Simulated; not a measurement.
# K3Ba: one candidate structure, part 2 of 2

Where does K3Ba go from the start given, A15 type (Pm-3n, No. 223)?

DFT PBE, scalar-relativistic, plane waves, PAW.

## Step 4: Changed: symmetry.detect false, mp_grid.grid [4, 4, 4]

input.yaml reads:

```yaml
crystal:
  lattice:
    - [8.3468584878, 0.0, 0.0]
    - [0.0, 8.3468584878, 0.0]
    - [0.0, 0.0, 8.3468584878]
  atoms:
    - { symbol: K, position: [0.0, 0.5, 0.25] }
    - { symbol: K, position: [0.0, 0.5, 0.75] }
    - { symbol: K, position: [0.25, 0.0, 0.5] }
    - { symbol: K, position: [0.75, 0.0, 0.5] }
    - { symbol: K, position: [0.5, 0.75, 0.0] }
    - { symbol: K, position: [0.5, 0.25, 0.0] }
    - { symbol: Ba, position: [0.0, 0.0, 0.0] }
    - { symbol: Ba, position: [0.5, 0.5, 0.5] }
  symmetry: { detect: false }
basis:
  ecutwfc: 420
kpoints:
  mp_grid: { grid: [4, 4, 4] }
hamiltonian:
  xc: pbe
scf:
  occupations: { method: gaussian, width: 0.1 }
output:
  forces: true
  eigenvalues: true
  stress: true
```

Launch:

```console
$ dft run input.yaml --threads 1 --pin off --max-ram 2560MiB --backend cpu --events-out ev --progress --plain --runs-dir out
```

The log of the run (excerpt; [...] marks lines left out):

```text
Warning: RAYON_NUM_THREADS=1 ignored (pool sized by the plan → 1); use --threads N
[...]
Pseudopotentials: kind: paw
Pseudopotential: K, paw, valence charge 9, recommended cutoff 420 eV (normal), K.paw
Pseudopotential: Ba, paw, valence charge 10, recommended cutoff 420 eV (normal), Ba.paw
Functional definition: PBE
[...]
Crystal: 8 atoms, lattice volume = 581.526 Å³
Basis set: ecut = 420 eV, 11363 PW (Γ), exchange–correlation on 120×120×120 points (8 copies of the dense FFT grid, shifted against one another)
Bands: 45, of which v1, the nominal top of the filled ones, is band 37 counted from 1 (36 counted from 0)
Symmetry: 1 space group operations
k-points: 36 of 64 (time reversal used)
[...]
SCF iter   1: F=—  HF=-21124.682668 eV  |F-HF|=—  |Δ(HF+E_count)|=         —  Δρ=9.47e-4  dr2=1.38e-2  ethr=1.77e-3  ⟨swp⟩=12.4  Hψ=9374  notcnv=0
[...]
SCF iter   7: F=-21124.686077 eV  HF=-21124.686077 eV  |F-HF|=1.31e-8  |Δ(HF+E_count)|=   8.20e-8  Δρ=1.79e-6  dr2=4.62e-8  ethr=1.35e-10  ⟨swp⟩=11.2  Hψ=9270  notcnv=0
[...]
SCF converged after 7 iterations
Free energy (F): -21124.686077 eV
[...]
E sigma→0 (E₀):  -21124.659488 eV
Entropy (-TS):   -0.053177 eV (-6.647 meV/atom)
Fermi energy:    2.596307 eV
[...]
--- Forces (eV/Å), atoms counted from 1 ---
  atom   1  K      0.00000023    -0.00000090    -0.00000034
  atom   2  K     -0.00000049     0.00000082     0.00000036
  atom   3  K     -0.00000403     0.00000060    -0.00000037
  atom   4  K      0.00000406    -0.00000065     0.00000048
  atom   5  K      0.00000069     0.00000527    -0.00000082
  atom   6  K     -0.00000068    -0.00000529     0.00000065
  atom   7  Ba     0.00000006     0.00000023     0.00000001
  atom   8  Ba     0.00000020    -0.00000008     0.00000019
[...]
--- Stress (GPa, compression-positive) ---
        0.018712      -0.000001      -0.000001
       -0.000001       0.018710      -0.000001
       -0.000001      -0.000001       0.018710
  P = ⅓ Tr σ = 0.0187 GPa (0.187 kbar)
--- Band table (eV; the first three rows and the last of 36) ---
[...]
```

Wall time 39 s (1 thread of Intel Xeon 6975P-C (Granite Rapids), shared host); peak memory 0.98 GiB.

```
    run     ending  energy change  pressure (GPa)  gap (eV)  force (eV/Å)  cycles  time
 step 3  converged              0             0.0      0.00          0.00       -  86 s
variant  converged  +1.7 meV/atom             0.0      0.00          0.00       7  39 s
```

Changing the use of symmetry and k-point mesh moves the energy by +1.7 meV/atom. Sampling errors of the energy have no fixed sign. Of the settings changed, the mesh is the one that moves energies this far.

## Step 5: Relaxation repeated from the new cell

input.yaml reads:

```yaml
crystal:
  lattice:
    - [8.3468584878, 0.0, 0.0]
    - [0.0, 8.3468584878, 0.0]
    - [0.0, 0.0, 8.3468584878]
  atoms:
    - { symbol: K, position: [0.0, 0.5, 0.25] }
    - { symbol: K, position: [0.0, 0.5, 0.75] }
    - { symbol: K, position: [0.25, 0.0, 0.5] }
    - { symbol: K, position: [0.75, 0.0, 0.5] }
    - { symbol: K, position: [0.5, 0.75, 0.0] }
    - { symbol: K, position: [0.5, 0.25, 0.0] }
    - { symbol: Ba, position: [0.0, 0.0, 0.0] }
    - { symbol: Ba, position: [0.5, 0.5, 0.5] }
basis:
  ecutwfc: 420
kpoints:
  mp_grid: { grid: [6, 6, 6] }
hamiltonian:
  xc: pbe
scf:
  occupations: { method: gaussian, width: 0.1 }
output:
  forces: true
  stress: true
  eigenvalues: true
  write_density: true
  write_potential: true
  elf: true
  volumetric_format: npy
relax:
  adjacent_minimum: "off"
  f_tol: 0.01
  max_steps: 80
  cell: { stress_tol: 0.05 }
```

Launch:

```console
$ dft run input.yaml --threads 1 --pin off --max-ram 2560MiB --backend cpu --events-out ev --progress --plain --runs-dir out
```

The log of the run (excerpt; [...] marks lines left out):

```text
Warning: RAYON_NUM_THREADS=1 ignored (pool sized by the plan → 1); use --threads N
[...]
Pseudopotentials: kind: paw
Pseudopotential: K, paw, valence charge 9, recommended cutoff 420 eV (normal), K.paw
Pseudopotential: Ba, paw, valence charge 10, recommended cutoff 420 eV (normal), Ba.paw
Functional definition: PBE
[...]
Crystal: 8 atoms, lattice volume = 581.526 Å³
Basis set: ecut = 420 eV, 11363 PW (Γ), exchange–correlation on 120×120×120 points (8 copies of the dense FFT grid, shifted against one another)
Bands: 45, of which v1, the nominal top of the filled ones, is band 37 counted from 1 (36 counted from 0)
Symmetry: 48 space group operations
Space group: Pm-3n (ITA 223), of the structure as read, at distance tolerance 8.3e-5 Å
k-points: 20 of 216
[...]
SCF iter   1: F=—  HF=-21124.695572 eV  |F-HF|=—  |Δ(HF+E_count)|=         —  Δρ=9.99e-4  dr2=1.62e-2  ethr=1.77e-3  ⟨swp⟩=11.6  Hψ=5017  notcnv=0
[...]
        0.000000       0.000000       0.022021
  P = ⅓ Tr σ = 0.0220 GPa (0.220 kbar)
--- Band table (eV; the first three rows and the last of 20) ---
[...]
--- Relaxed structure (1 steps of the walk, 1 accepted, 1 SCFs on fresh bases) ---
  F+E_penalty+E_count = -21124.69942792 eV   max|allowed force component| = 7.228e-19 eV/Å   (the final SCF, on the basis selected at the relaxed cell)
  cell:  # Å, volume = 581.5260 Å³
    - [8.3468584878, 0.0, 0.0]
    - [0.0, 8.3468584878, 0.0]
    - [0.0, 0.0, 8.3468584878]
  atoms:
    - { symbol: K, position: [0.0, 0.49999999999999994, 0.24999999999999997] }
    - { symbol: K, position: [0.0, 0.49999999999999994, 0.75] }
    - { symbol: K, position: [0.24999999999999997, 0.0, 0.49999999999999994] }
    - { symbol: K, position: [0.75, 0.0, 0.49999999999999994] }
    - { symbol: K, position: [0.49999999999999994, 0.75, 0.0] }
    - { symbol: K, position: [0.49999999999999994, 0.24999999999999997, 0.0] }
    - { symbol: Ba, position: [0.0, 0.0, 0.0] }
    - { symbol: Ba, position: [0.49999999999999994, 0.49999999999999994, 0.49999999999999994] }
```

Wall time 39 s (1 thread of Intel Xeon 6975P-C (Granite Rapids), shared host); peak memory 0.86 GiB.

Relaxation path:

| step | energy from step 1 (eV/cell) | largest force component (eV/Å) | pressure (GPa) | volume (Å³) |
| --- | --- | --- | --- | --- |
| 1 | 0.0000 | 0.0000 | 0.02 | 581.53 |
| 2 | 0.0000 | 0.0000 | 0.02 | 581.53 |

Step 1 is the start. Step 2 repeats the geometry before it on a plane-wave basis chosen anew for that cell, so its energy need not be comparable with the rows above.

|  | before | after | change |
| --- | --- | --- | --- |
| a (Å) | 8.347 | 8.347 | 0.0 % |
| b (Å) | 8.347 | 8.347 | 0.0 % |
| c (Å) | 8.347 | 8.347 | 0.0 % |
| volume (Å³/atom) | 72.69 | 72.69 | 0.0 % |
| shortest distance (Å) | 4.173 | 4.173 | 0.0 % |
| space group (0.01 Å) | Pm-3n | Pm-3n | same |

The run keeps the 48 symmetry operations of the start, so it could not have lowered the symmetry.

Density in a lattice plane of the grid's cell (edges 8.35 and 8.35 Å, at 0.000 of the third edge), which holds K and Ba.

Ten even steps from ' ' (0.02 e/Å³) to '@' (4.16 e/Å³):
```
::--::..                                  ..::--
::::..                                      ..::
                                                
                                                
                                                
                                                
                                                
          ..::..                  ..::..        
        ::**%%**::              ::**%%**::      
        ==@@@@@@==              ==@@@@@@==      
        ::**%%**::              ::**%%**::      
          ..::..                  ..::..        
                                                
                                                
                                                
                                                
                                                
::::..                                      ..::
::--::..                                  ..::--
  ..--..                                  ..--..
```
Columns run along the first of these edges and rows up along the second, over one cell in 24 and 20 even steps from the bottom left corner. Atoms in the plane (fractional): K at (0.25, 0.50), K at (0.75, 0.50), Ba at (0.00, 0.00).

ELF in the same plane.

Ten even steps from ' ' (0.04) to '@' (0.88):
```
::**@@%%--  ..==++==::......::==++==..  --%%@@**
@@@@@@++..  ::==++==--::::::--==++==::  ..++@@@@
****--..  ..--++++++====--====++++++--..  ..--**
..      ..--====++++++++++++++++++====--..      
......::::::..::::--==++++++==--::::..::::::....
====::..            ::==++==::            ..::==
==::      ::::::      ::--::      ::::::      ::
::    ..**%%@@%%**..    ::    ..**%%@@%%**..    
..    ++@@@@@@@@@@++    ..    ++@@@@@@@@@@++    
    ..##@@%%**%%@@##..      ..##@@%%**%%@@##..  
..    ++@@@@@@@@@@++    ..    ++@@@@@@@@@@++    
::    ..**%%@@%%**..    ::    ..**%%@@%%**..    
==::      ::::::      ::--::      ::::::      ::
====::..            ::==++==::            ..::==
......::::::..::::--==++++++==--::::..::::::....
..      ..--====++++++++++++++++++====--..      
****--..  ..--++++++====--====++++++--..  ..--**
@@@@@@++..  ::==++==--::::::--==++==::  ..++@@@@
::**@@%%--  ..==++==::......::==++==..  --%%@@**
  ..%%@@==  ..==++--::..  ..::--++==..  ==@@%%..
```
Columns run along the first of these edges and rows up along the second, over one cell in 24 and 20 even steps from the bottom left corner. Atoms in the plane (fractional): K at (0.25, 0.50), K at (0.75, 0.50), Ba at (0.00, 0.00).

Both are smooth fields of the valence electrons: close to the nuclei they are not physical.

## Step 6: Changing settings: ecutwfc 500 eV, dr2_threshold 1.0e-08, lower_state_search standard

input.yaml, as its differences from that of step 5:

```diff
@@ -15,3 +15,3 @@
 basis:
-  ecutwfc: 420
+  ecutwfc: "500 eV"
 kpoints:
@@ -22,14 +22,7 @@
   occupations: { method: gaussian, width: 0.1 }
+  convergence: { dr2_threshold: 1.0e-08 }
+  lower_state_search: standard
 output:
   forces: true
+  eigenvalues: true
   stress: true
-  eigenvalues: true
-  write_density: true
-  write_potential: true
-  elf: true
-  volumetric_format: npy
-relax:
-  adjacent_minimum: "off"
-  f_tol: 0.01
-  max_steps: 80
-  cell: { stress_tol: 0.05 }
```

Launch:

```console
$ dft run input.yaml --threads 1 --pin off --max-ram 2560MiB --backend cpu --events-out ev --progress --plain --runs-dir out
```

The log of the run (excerpt; [...] marks lines left out):

```text
Warning: output.stress: scf.convergence.dr2_threshold = 1e-8 eV is looser than the 8e-10 eV advised for a printed stress (1e-10 eV for each atom of the cell: 8). What an SCF threshold leaves in a stress goes as its square root, and in the free energy as the threshold itself, and one [...]
Warning: RAYON_NUM_THREADS=1 ignored (pool sized by the plan → 1); use --threads N
[...]
Pseudopotentials: kind: paw
Pseudopotential: K, paw, valence charge 9, recommended cutoff 420 eV (normal), K.paw
Pseudopotential: Ba, paw, valence charge 10, recommended cutoff 420 eV (normal), Ba.paw
Functional definition: PBE
[...]
Crystal: 8 atoms, lattice volume = 581.526 Å³
Basis set: ecut = 500 eV, 14771 PW (Γ), exchange–correlation on 128×128×128 points (8 copies of the dense FFT grid, shifted against one another)
Bands: 45, of which v1, the nominal top of the filled ones, is band 37 counted from 1 (36 counted from 0)
Symmetry: 48 space group operations
Space group: Pm-3n (ITA 223), of the structure as read, at distance tolerance 8.3e-5 Å
k-points: 20 of 216
[...]
SCF iter   8: F=-21124.699909 eV  HF=-21124.699909 eV  |F-HF|=1.12e-9  |Δ(HF+E_count)|=  7.53e-10  Δρ=6.27e-7  dr2=5.85e-9  ethr=1.35e-11  ⟨swp⟩=13.2  Hψ=4438  notcnv=0
[...]
SCF converged after 8 iterations
Free energy (F): -21124.699909 eV
[...]
E sigma→0 (E₀):  -21124.675607 eV
Entropy (-TS):   -0.048605 eV (-6.076 meV/atom)
Fermi energy:    2.577950 eV
[...]
--- Forces (eV/Å), atoms counted from 1 ---
  atom   1  K     -0.00000000    -0.00000000    -0.00000000
  atom   2  K     -0.00000000    -0.00000000    -0.00000000
  atom   3  K      0.00000000     0.00000000     0.00000000
  atom   4  K     -0.00000000    -0.00000000     0.00000000
  atom   5  K     -0.00000000     0.00000000     0.00000000
  atom   6  K      0.00000000     0.00000000     0.00000000
  atom   7  Ba     0.00000000     0.00000000    -0.00000000
  atom   8  Ba     0.00000000    -0.00000000    -0.00000000
[...]
--- Stress (GPa, compression-positive) ---
        0.021864       0.000000       0.000000
        0.000000       0.021864       0.000000
        0.000000       0.000000       0.021864
  P = ⅓ Tr σ = 0.0219 GPa (0.219 kbar)
--- Band table (eV; the first three rows and the last of 20) ---
[...]
```

Run time: 22 s. Hardware: 1 thread of Intel Xeon 6975P-C (Granite Rapids), shared host; peak memory 1 GiB.

```
    run     ending  energy change  pressure (GPa)  gap (eV)  force (eV/Å)  cycles  time
 step 5  converged              0             0.0      0.00          0.00       -  39 s
variant  converged  -0.1 meV/atom             0.0      0.00          0.00       8  22 s
```

Changing the cutoff, convergence setting and search for lower states hardly moves the energy: -0.1 meV/atom.

## Step 7: Results

This closing draws on all 2 parts. Changes of volume or cell count from the first structure of part 1.

Formation energies count from the elements, computed with the same settings in runs not shown here.

```
                          quantity                                                                      value
                              cell  a = 8.347 Å, b = 8.347 Å, c = 8.347 Å, α = 90.00°, β = 90.00°, γ = 90.00°
                       space group                                                            Pm-3n (No. 223)
                            volume                                                              72.69 Å³/atom
                   gap on the mesh                                                               none (metal)
formation energy from the elements                                                             +0.138 eV/atom
```

The space group stayed Pm-3n, and from the first guess the volume went from 60.04 to 72.69 Å³/atom. The formation energy of +0.14 eV/atom is positive, so the elements lie lower than this structure; another structure of the compound can lie lower.
